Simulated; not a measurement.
A first try at an atomisation energy of C2H7ClSi, SMILES CC[SiH2]Cl, using the DFT code, driven from Python.

`tae.py`
```python
"""Atomisation energy of C2H7ClSi at the given geometry."""

from collections import Counter

import dft as az


def total_energy(molecule, charge=0, unpaired=0):
    calc = molecule.calculation().basis(gaussian="def2-SVP").functional("cam_b3lyp")
    if charge:
        calc = calc.charge(charge)
    if unpaired:
        calc = calc.spin("collinear", total=unpaired)
    report = calc.run(threads=1).report
    if report["published_state_doubts"]:
        print("  doubts:", report["published_state_doubts"])
    return report["etot"]

geometry_ang = [
    ("C", [0.0893, 1.4235, 0.048]),
    ("C", [-0.6509, 0.107, 0.0764]),
    ("Si", [0.4436, -1.364, -0.1176]),
    ("Cl", [-0.567, -3.07, -0.0254]),
    ("H", [-0.6958, 2.2616, 0.1322]),
    ("H", [0.5616, 1.6402, -0.9163]),
    ("H", [0.8007, 1.5724, 0.8479]),
    ("H", [-1.1524, 0.0424, 1.0187]),
    ("H", [-1.3972, 0.096, -0.6757]),
    ("H", [1.1771, -1.3453, -1.3906]),
    ("H", [1.4562, -1.4208, 1.023]),
]
geometry = az.Crystal.molecule()
for symbol, xyz in geometry_ang:
    geometry = geometry.atom(symbol, xyz)

# Hund ground states
unpaired = {"C": 2, "Si": 2, "Cl": 1, "H": 1}
counts = Counter(site.symbol for site in geometry.cartesian_sites)
atom_energy = {s: total_energy(az.Crystal.molecule().atom(s, (0, 0, 0)), 0, unpaired[s]) for s in counts}
whole = total_energy(geometry, 0, 0)
for s, e in atom_energy.items():
    print(f"{s:2s} x{counts[s]}  {e:14.5f} eV")
print(f"C2H7ClSi: {whole:.5f} eV")
split = sum(counts[s] * e for s, e in atom_energy.items()) - whole
print(f"atomisation energy (no zero-point term): {23.060548 * split:.1f} kcal/mol, {split / sum(counts.values()):.3f} eV an atom")
```

Output of `python tae.py`:
```text
Traceback (most recent call last):
  File "tae.py", line 39, in <module>
    atom_energy = {s: total_energy(az.Crystal.molecule().atom(s, (0, 0, 0)), 0, unpaired[s]) for s in counts}
                      ~~~~~~~~~~~~^^^^^^^^^^^^^^^^^^^^^^^^^^^^^^^^^^^^^^^^^^^^^^^^^^^^^^^^^^
  File "tae.py", line 17, in total_energy
    return report["etot"]
           ~~~~~~^^^^^^^^
KeyError: 'etot'
```

Find the fault and give the corrected script.

The fault: the report has no such key (the free energy stands under free_energy_ev). Mended:

```diff
--- before
+++ after
@@ -16,3 +16,3 @@
         print("  doubts:", report["published_state_doubts"])
-    return report["etot"]
+    return report["free_energy_ev"]
```

The mended script runs so:

```console
$ python tae.py
C  x2     -1028.36030 eV
Si x1     -7871.66477 eV
Cl x1    -12517.36520 eV
H  x7       -13.54842 eV
C2H7ClSi: -22580.78421 eV
atomisation energy (no zero-point term): 926.9 kcal/mol, 3.654 eV an atom
```

Caveats:
- Total energies depend on the basis set; only differences at equal settings carry meaning.
- The geometry is a force-field or estimated start, not a minimum of this method, and the basis set is short of its limit. All parts are taken at fixed geometry, without zero-point energy.
- Wall time of the script: 4.7 s on 1 thread of Arm Neoverse V1, on a shared host, peak memory 0.27 GiB.
